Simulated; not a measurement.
# K3Ni: one candidate structure, part 2 of 2

Where does K3Ni go from the start given, Cu3Pd type (P4/mmm, No. 123)?

DFT PBE, scalar-relativistic, plane waves, PAW. The steps go on from the part before.

## 4. The relaxation (candidate A)

Contents of input.yaml:

```yaml
crystal:
  lattice:
    - [5.502977971, 0.0, 0.0]
    - [0.0, 5.502977971, 0.0]
    - [0.0, 0.0, 5.502977971]
  atoms:
    - { symbol: K, position: [0.0, 0.5, 0.5] }
    - { symbol: K, position: [0.5, 0.0, 0.5] }
    - { symbol: K, position: [0.5, 0.5, 0.0] }
    - { symbol: Ni, position: [0.0, 0.0, 0.0], spin: 0.71 }
basis:
  ecutwfc: 420
kpoints:
  mp_grid: { grid: [8, 8, 8] }
hamiltonian:
  xc: pbe
scf:
  occupations: { method: gaussian, width: 0.1 }
output:
  forces: true
  stress: true
  eigenvalues: true
  populations: true
magnetization:
  spin_polarized: true
relax:
  adjacent_minimum: "off"
  f_tol: 0.01
  max_steps: 80
  cell: { stress_tol: 0.05 }
```

The run is started by

```
$ dft run input.yaml --threads 1 --pin off --max-ram 2560MiB --backend cpu --events-out ev --progress --plain --runs-dir out
```

Log, shortened:

```text
Warning: RAYON_NUM_THREADS=1 ignored (pool sized by the plan → 1); use --threads N
[...]
Pseudopotentials: kind: paw
Pseudopotential: K, paw, valence charge 9, recommended cutoff 420 eV (normal), K.paw
Pseudopotential: Ni, paw, valence charge 18, recommended cutoff 420 eV (normal), Ni.paw
Functional definition: PBE
[...]
Crystal: 4 atoms, lattice volume = 166.645 Å³
Basis set: ecut = 420 eV, 3239 PW (Γ), exchange–correlation on 80×80×80 points (8 copies of the dense FFT grid, shifted against one another)
Bands: 28, of which v1, the nominal top of the filled ones, is band 23 counted from 1 (22 counted from 0)
Symmetry: 48 space group operations
Space group: Pm-3m (ITA 221), of the structure as read, at distance tolerance 5.5e-5 Å
Magnetic group: BNS 221.92 (UNI 1594), of the structure as read, at distance tolerance 5.5e-5 Å
k-points: 35 of 512
[...]
Starting moments: Σ|m| = 0.71 μB on 1 of 4 sites
[...]
--- Band table (eV; the first three rows and the last of 70) ---
[...]
--- Relaxed structure (3 steps of the walk, 3 accepted, 1 SCFs on fresh bases) ---
  F+E_penalty+E_count = -10450.62511246 eV   max|allowed force component| = 8.226e-30 eV/Å   (the final SCF, on the basis selected at the relaxed cell)
  cell:  # Å, volume = 173.1841 Å³
    - [5.57403088387987, 7.071774014546882e-34, 5.135813185032629e-34]
    - [4.503867422030567e-34, 5.57403088387987, -1.925929944387236e-34]
    - [5.135813185032629e-34, -1.925929944387236e-34, 5.57403088387987]
  atoms:
    - { symbol: K, position: [-1.2531821137641302e-37, 0.5, 0.5] }
    - { symbol: K, position: [0.5, 2.56332703566282e-37, 0.5] }
    - { symbol: K, position: [0.5, 0.5, -1.3671077527921083e-37] }
    - { symbol: Ni, position: [-1.2190044076259532e-36, -1.0822936389091245e-37, 4.55702582424934e-38] }
--- Löwdin populations: 4 sites ---
  site symbol       q [e]    m [muB]
     0      K      8.7300     0.0067
     1      K      8.7300     0.0067
     2      K      8.7300     0.0067
     3     Ni     18.4117     0.7678
  spilling = 0.008854 (of n_electrons = 45.000000)
```

Run time: 1.8 min. Hardware: 1 thread of Arm Neoverse V2, shared host; peak memory 0.57 GiB.

Step by step:

```csv
step,energy from step 1 (eV/cell),largest force component (eV/Å),pressure (GPa),volume (Å³)
1,0.0000,0.0000,0.25,166.65
2,-0.0017,0.0000,0.20,167.88
3,-0.0049,0.0000,0.01,173.18
4,-0.0051,0.0000,0.01,173.18
```

Step 1 is the start. Step 4 repeats the geometry before it on a plane-wave basis chosen anew for that cell, so its energy need not be comparable with the rows above.

|  | before | after | change |
| --- | --- | --- | --- |
| a (Å) | 5.503 | 5.574 | +1.3 % |
| b (Å) | 5.503 | 5.574 | +1.3 % |
| c (Å) | 5.503 | 5.574 | +1.3 % |
| volume (Å³/atom) | 41.66 | 43.30 | +3.9 % |
| shortest distance (Å) | 3.891 | 3.941 | +1.3 % |
| space group (0.01 Å) | Pm-3m | Pm-3m | same |

The run keeps the 48 symmetry operations of the start, so it could not have lowered the symmetry.

Site by site:

```
atom  moment in the atom's sphere (μB)  Löwdin electrons
  K1                              0.02              8.73
  K2                              0.02              8.73
  K3                              0.02              8.73
 Ni4                              0.69             18.41
```

The Löwdin counts miss 0.40 of the 45 electrons, which the atomic orbitals do not span, so they are no charges.

## 5. Variant: occupations.width 0.05

input.yaml: that of step 4 with these lines changed.

```diff
@@ -17,8 +17,7 @@
 scf:
-  occupations: { method: gaussian, width: 0.1 }
+  occupations: { method: gaussian, width: 0.05 }
 output:
   forces: true
+  eigenvalues: true
   stress: true
-  eigenvalues: true
-  populations: true
 magnetization:
```

The run is started by

```
$ dft run input.yaml --threads 1 --pin off --max-ram 2560MiB --backend cpu --events-out ev --progress --plain --runs-dir out
```

Log:

```text
Warning: RAYON_NUM_THREADS=1 ignored (pool sized by the plan → 1); use --threads N
[... 9 set-up lines as earlier in the session ...]
Crystal: 4 atoms, lattice volume = 166.645 Å³
Basis set: ecut = 420 eV, 3239 PW (Γ), exchange–correlation on 80×80×80 points (8 copies of the dense FFT grid, shifted against one another)
Bands: 28, of which v1, the nominal top of the filled ones, is band 23 counted from 1 (22 counted from 0)
[... 2 set-up lines as earlier in the session ...]
Magnetic group: BNS 221.92 (UNI 1594), of the structure as read, at distance tolerance 5.5e-5 Å
k-points: 35 of 512
[... 5 set-up lines as earlier in the session ...]
Initial density: superposition of atomic densities (chi_scale 0.1, normalization cell, long waves kept (reshape's long-wave potential 0.01 eV rms))
Starting moments: Σ|m| = 0.71 μB on 1 of 4 sites
[... 2 set-up lines as earlier in the session ...]
SCF iter   1: F=—  HF=-10450.456557 eV  |F-HF|=—  |Δ(HF+E_count)|=         —  Δρ=3.36e-2 (↑1.17e-2 ↓3.36e-2)  dr2=4.35e0  dr2_m=2.13e-1  M=0.934 μB ∫|m|=1.110 μB  β_m=0.30  ethr=3.10e-3  ⟨swp⟩=6.8  Hψ=8891  notcnv=0
Mixer restart at iter 1: flushing history
preconditioner: auto → Kerker (q_TF=auto, 2.193 Å⁻¹)  [metal: Δε(μ)=0.006 eV  Ē_g=2.152 eV  σ=0.050 eV  W_gap=0.07  n_scr=26 (ndim 8)  ℏωp=10.4 eV  f_vac=0.000  D(μ)=20.34/eV (n_scr^D=256)]
spin=Collinear: Kerker preconditioning applied to the charge; magnetization (m = ρ↑ − ρ↓) channel mixes plain (no charge-response kernel on spin).
SCF iter   2: F=—  HF=-10449.265413 eV  |F-HF|=—  |Δ(HF+E_count)|=    1.19e0  Δρ=2.28e-2 (↑2.28e-2 ↓1.11e-2)  dr2=8.44e-1  dr2_m=9.60e-2  M=0.871 μB ∫|m|=1.069 μB  β_m=0.27  ethr=3.10e-3  ⟨swp⟩=3.0  Hψ=4524  notcnv=0  defer=56
SCF iter   3: F=—  HF=-10449.658414 eV  |F-HF|=—  |Δ(HF+E_count)|=   3.93e-1  Δρ=1.26e-2 (↑1.26e-2 ↓8.37e-3)  dr2=2.84e-1  dr2_m=8.43e-2  M=0.878 μB ∫|m|=1.107 μB  β_m=0.20  ethr=1.88e-3  ⟨swp⟩=2.0  Hψ=3218  notcnv=0  defer=59
SCF iter   4: F=—  HF=-10450.259420 eV  |F-HF|=—  |Δ(HF+E_count)|=         —  Δρ=2.40e-2 (↑1.26e-2 ↓2.40e-2)  dr2=5.11e-1  dr2_m=4.44e-1  M=1.107 μB ∫|m|=1.464 μB  β_m=1.00  ethr=6.32e-4  ⟨swp⟩=2.0  Hψ=2273  notcnv=0  defer=61
Mixer restart at iter 4: flushing history
SCF iter   5: F=—  HF=-10450.201427 eV  |F-HF|=—  |Δ(HF+E_count)|=   5.80e-2  Δρ=5.06e-2 (↑1.08e-2 ↓5.06e-2)  dr2=4.67e0  dr2_m=6.38e-1  M=0.602 μB ∫|m|=0.896 μB  β_m=0.63  ethr=1.11e-4  ⟨swp⟩=4.3  Hψ=4905  notcnv=0  defer=61
SCF iter   6: F=—  HF=-10452.185237 eV  |F-HF|=—  |Δ(HF+E_count)|=    1.98e0  Δρ=4.89e-2 (↑4.89e-2 ↓4.63e-2)  dr2=9.17e0  dr2_m=5.64e-3  M=0.761 μB ∫|m|=1.266 μB  β_m=0.37  ethr=1.11e-4  ⟨swp⟩=4.5  Hψ=7035  notcnv=0  defer=75
SCF iter   7: F=—  HF=-10450.564348 eV  |F-HF|=—  |Δ(HF+E_count)|=    1.62e0  Δρ=7.75e-3 (↑6.76e-3 ↓7.75e-3)  dr2=7.09e-2  dr2_m=7.00e-2  M=0.698 μB ∫|m|=1.035 μB  β_m=0.58  ethr=1.11e-4  ⟨swp⟩=4.0  Hψ=5679  notcnv=0  defer=66
SCF iter   8: F=—  HF=-10450.598246 eV  |F-HF|=—  |Δ(HF+E_count)|=   3.39e-2  Δρ=8.22e-3 (↑4.00e-3 ↓8.22e-3)  dr2=8.15e-2  dr2_m=5.34e-2  M=0.619 μB ∫|m|=0.911 μB  β_m=0.55  ethr=1.11e-4  ⟨swp⟩=3.0  Hψ=4043  notcnv=0  defer=66
SCF iter   9: F=—  HF=-10450.572742 eV  |F-HF|=—  |Δ(HF+E_count)|=   2.55e-2  Δρ=5.71e-3 (↑5.71e-3 ↓2.43e-3)  dr2=5.82e-2  dr2_m=7.65e-3  M=0.626 μB ∫|m|=0.885 μB  β_m=0.77  ethr=1.11e-4  ⟨swp⟩=3.1  Hψ=3010  notcnv=0  defer=66
SCF iter  10: F=—  HF=-10450.601990 eV  |F-HF|=—  |Δ(HF+E_count)|=   2.92e-2  Δρ=8.12e-4 (↑8.12e-4 ↓7.88e-4)  dr2=3.50e-3  dr2_m=1.50e-4  M=0.728 μB ∫|m|=0.971 μB  β_m=0.89  ethr=1.11e-4  ⟨swp⟩=2.1  Hψ=3278  notcnv=0  defer=71
SCF iter  11: F=—  HF=-10450.603791 eV  |F-HF|=—  |Δ(HF+E_count)|=   1.80e-3  Δρ=8.22e-4 (↑8.22e-4 ↓4.13e-4)  dr2=2.13e-3  dr2_m=1.27e-4  M=0.758 μB ∫|m|=1.014 μB  β_m=0.94  ethr=7.78e-6  ⟨swp⟩=2.0  Hψ=2493  notcnv=0  defer=71
SCF iter  12: F=—  HF=-10450.605079 eV  |F-HF|=—  |Δ(HF+E_count)|=   1.29e-3  Δρ=5.44e-4 (↑5.40e-4 ↓5.44e-4)  dr2=6.31e-5  dr2_m=4.16e-4  M=0.789 μB ∫|m|=1.063 μB  β_m=0.97  ethr=4.74e-6  ⟨swp⟩=2.0  Hψ=2817  notcnv=0  defer=71
SCF iter  13: F=—  HF=-10450.605207 eV  |F-HF|=—  |Δ(HF+E_count)|=   1.28e-4  Δρ=2.85e-4 (↑2.85e-4 ↓1.69e-4)  dr2=6.25e-5  dr2_m=6.46e-5  M=0.796 μB ∫|m|=1.080 μB  β_m=0.99  ethr=1.40e-7  ⟨swp⟩=2.3  Hψ=2989  notcnv=0  defer=71
SCF iter  14: F=—  HF=-10450.605246 eV  |F-HF|=—  |Δ(HF+E_count)|=   3.80e-5  Δρ=4.21e-5 (↑1.63e-5 ↓4.21e-5)  dr2=2.31e-6  dr2_m=1.08e-6  M=0.801 μB ∫|m|=1.094 μB  β_m=0.99  ethr=1.39e-7  ⟨swp⟩=2.0  Hψ=2725  notcnv=0  defer=71
SCF iter  15: F=—  HF=-10450.605246 eV  |F-HF|=—  |Δ(HF+E_count)|=   6.57e-7  Δρ=5.75e-5 (↑5.44e-6 ↓5.75e-5)  dr2=6.63e-6  dr2_m=1.07e-6  M=0.801 μB ∫|m|=1.095 μB  β_m=0.99  ethr=5.14e-9  ⟨swp⟩=2.0  Hψ=2373  notcnv=0  defer=71
SCF iter  16: F=—  HF=-10450.605248 eV  |F-HF|=—  |Δ(HF+E_count)|=   1.60e-6  Δρ=1.06e-5 (↑2.29e-6 ↓1.06e-5)  dr2=1.37e-7  dr2_m=5.73e-8  M=0.801 μB ∫|m|=1.095 μB  β_m=1.00  ethr=5.14e-9  ⟨swp⟩=2.3  Hψ=2902  notcnv=0  defer=71
SCF iter  17: F=—  HF=-10450.605248 eV  |F-HF|=—  |Δ(HF+E_count)|=   5.04e-8  Δρ=3.90e-6 (↑2.03e-6 ↓3.90e-6)  dr2=5.10e-8  dr2_m=1.46e-9  M=0.801 μB ∫|m|=1.095 μB  β_m=1.00  ethr=3.04e-10  ⟨swp⟩=2.0  Hψ=2425  notcnv=0  defer=71
SCF iter  18: F=-10450.605248 eV  HF=-10450.605248 eV  |F-HF|=1.36e-8  |Δ(HF+E_count)|=   1.34e-9  Δρ=2.79e-6 (↑4.05e-7 ↓2.79e-6)  dr2=1.57e-8  dr2_m=2.35e-9  M=0.801 μB ∫|m|=1.095 μB  ethr=1.13e-10  ⟨swp⟩=7.5  Hψ=7300  notcnv=0
SCF 1 converged in 18 iterations: F = -10450.605248 eV  dr2 = 1.57e-8
relax step   1: F+E_penalty+E_count = -10450.60524781 eV  Δ(F+E_penalty+E_count) = +0.000e0 eV  max|allowed force component| = 2.376e-29 eV/Å  Δτ_max = 0.0000 Å  P = +0.234 GPa  Ω = 166.645 Å³  (18 SCF iters, dr2 threshold 1.00e-7 eV, accepted)
[... 17 lines left out ...]
relax step   2: F+E_penalty+E_count = -10450.60672898 eV  Δ(F+E_penalty+E_count) = -1.481e-3 eV  max|allowed force component| = 3.888e-29 eV/Å  Δτ_max = 0.0000 Å  P = +0.188 GPa  Ω = 167.800 Å³  energy of the carried Pulay correction = -3.802e-5 eV  (8 SCF iters, dr2 threshold 1.36e-7 eV, accepted)
[... 17 lines left out ...]
relax step   3: F+E_penalty+E_count = -10450.60951892 eV  Δ(F+E_penalty+E_count) = -2.790e-3 eV  max|allowed force component| = 1.019e-29 eV/Å  Δτ_max = 0.0000 Å  P = +0.006 GPa  Ω = 172.762 Å³  energy of the carried Pulay correction = -1.984e-4 eV  (10 SCF iters, dr2 threshold 8.85e-8 eV, accepted)
[... 22 lines left out ...]
relax step   4: F+E_penalty+E_count = -10450.60968377 eV  Δ(F+E_penalty+E_count) = -1.648e-4 eV  max|allowed force component| = 3.399e-29 eV/Å  Δτ_max = 0.0000 Å  P = +0.004 GPa  Ω = 172.762 Å³  stress off target by 4.13e-3 GPa  SCF on the basis re-selected at this cell (its energy is not comparable with the rows above)  (17 SCF iters)
basis re-selected at this cell: Δ(F+E_penalty+E_count) = -1.648e-4 eV, ΔP = -0.002 GPa vs the last step (what re-selecting the basis moved, of the pressure what is left beyond the Pulay correction that the steps carried, after the strain that the cell walked since its last selection, with what the two solves' SCF thresholds leave and, on support functions, any second-order correction that the steps lacked; it is no measure of the basis error at this ecutwfc). This SCF's stress stands 4.13e-3 GPa from its target on what of the cell is left free (relax.cell.stress_tol is 5.00e-2 GPa) and its largest allowed force component is 3.40e-29 eV/Å (relax.f_tol is 1.00e-2 eV/Å): within both
SCF converged after 17 iterations
Magnetization: 0.8250 μB (22.9125 up, 22.0875 down)
Absolute magnetization: 1.1304 μB (∫|ρ↑−ρ↓|, with the PAW one-centre terms)
Spin contamination: 0.0842 ħ² per cell (⟨S²⟩ above its minimum at these occupations)
Per-site moments (μB) at R_I (Å): [(0.02231007952095813, 1.624520503657698), (0.022310079520957853, 1.624520503657698), (0.022310079520957996, 1.624520503657698), (0.6949290590658256, 1.624520503657698)]
Free energy (F): -10450.609684 eV
Harris-Foulkes:  -10450.609684 eV  (|F-HF|=1.82e-12)
Internal energy: -10450.597782 eV  (E = F + TS)
E sigma→0 (E₀):  -10450.603733 eV
Entropy (-TS):   -0.011902 eV (-2.976 meV/atom)
Fermi energy:    3.764894 eV
--- Per-component energies (eV) ---
  E_band       = -882.921838
  E_kinetic    = 1042.101998
  E_local      = -7680.519861  (includes V_loc(G=0)·N_el)
  E_nonlocal   = 688.250911
  E_hartree    = 3148.157947
  E_xc         = -483.822339
  E_vxc        = -595.193543  (∫ρ·V_xc dr)
  E_paw        = -3987.170358  (= ΣΔE_a)
  E_vpaw       = -633.877575  (= ΣTr[D̂ρ^β])
  E_aug_tail   = 0.000504  (compensation charges beyond the density's cutoff)
  E_ewald      = -3177.596582
  E_smearing   = -0.011902  (= −TS)
  E_closure    = 0.000000  (closes the sum)
  Σ components = -10450.609684   (vs F -10450.609684, Δ=0.00e0)
--- Forces (eV/Å), atoms counted from 1 ---
  atom   1  K      0.00000000     0.00000000     0.00000000
  atom   2  K     -0.00000000     0.00000000    -0.00000000
  atom   3  K     -0.00000000     0.00000000     0.00000000
  atom   4  Ni     0.00000000     0.00000000     0.00000000
  max |Σ_I F_I| component: 6.60e-29 eV/Å
--- Stress (GPa, compression-positive) ---
        0.004135      -0.000000      -0.000000
        0.000000       0.004135       0.000000
       -0.000000       0.000000       0.004135
  P = ⅓ Tr σ = 0.0041 GPa (0.041 kbar)
--- Band table (eV; the first three rows and the last of 70) ---
  k-point 0 ↑: bands = ["-98.4044", "-58.8343", "-58.8343", "-58.8343", "-28.0388", "-27.9992", "-27.9992", "-11.6633", "-11.6633", "-11.6633", "-11.4593", "-11.4593", "-11.4593", "-11.4128", "-11.4128", "-11.4128", "0.7732", "2.7479", "2.7479", "3.0709", "3.0709", "3.0709", "3.6346", "6.0032", "6.0032", "6.0032", "6.1290", "6.1290"]
[... 3 lines left out ...]
--- Relaxed structure (3 steps of the walk, 3 accepted, 1 SCFs on fresh bases) ---
  F+E_penalty+E_count = -10450.60968377 eV   max|allowed force component| = 3.399e-29 eV/Å   (the final SCF, on the basis selected at the relaxed cell)
  cell:  # Å, volume = 172.7622 Å³
    - [5.569500433032456, 1.6049416203226964e-34, 9.62964972193618e-35]
    - [-3.5308715647099323e-34, 5.569500433032456, 0.0]
    - [1.925929944387236e-34, 0.0, 5.569500433032456]
  atoms:
    - { symbol: K, position: [3.588657853996981e-37, 0.49999999999999994, 0.49999999999999994] }
    - { symbol: K, position: [0.49999999999999994, -3.075992433065927e-37, 0.49999999999999994] }
    - { symbol: K, position: [0.49999999999999994, 0.49999999999999994, 4.5570258741169763e-38] }
    - { symbol: Ni, position: [-2.5576307530695543e-36, 9.683679909633523e-37, 1.3671077526859799e-37] }
```

Run time: 1.8 min. Hardware: 1 thread of Arm Neoverse V2, shared host; peak memory 0.57 GiB.

| run | ending | energy change | pressure (GPa) | gap (eV) | abs. moment (μB) | force (eV/Å) | cycles | time |
| --- | --- | --- | --- | --- | --- | --- | --- | --- |
| step 4 | converged | 0 | 0.0 | 0.00 | 1.10 | 0.00 | - | 1.8 min |
| variant | converged | +0.6 meV/atom (σ→0) | 0.0 | 0.00 | 1.13 | 0.00 | - | 1.8 min |

Changing the smearing moves the energy by +0.6 meV/atom (σ→0 values), and the final volume goes from 173.18 to 172.76 Å³.

## 6. Ranking

This closing draws on all 2 parts. Changes of volume or cell count from the first structure of part 1.

Formation energies count from the elements, computed with the same settings in runs not shown here.

Rows marked E are candidates relaxed earlier by the same steps.

```
candidate                         start  space group at the end  atoms  volume (Å³/atom)  energy above the lowest (meV/atom)  gap on the mesh (eV)  formation energy (eV/atom)  largest moment (μB)
       E1     A15 type (Pm-3n, No. 223)                   Pm-3n      8             40.73                                 0.0                  0.00                      +0.611                 0.00
        A  Cu3Pd type (P4/mmm, No. 123)                   Pm-3m      4             43.30                                 5.3                  0.00                      +0.617                 0.69
```

What this shows: E1 (Pm-3n) is lowest, 5 meV/atom under A. The ranking holds among these candidates alone. Candidate A ended in another space group than at the start: P4/mmm to Pm-3m. The lowest formation energy here, +0.61 eV/atom, is positive, so the elements lie lower than the structures tried; another structure of the compound can lie lower.
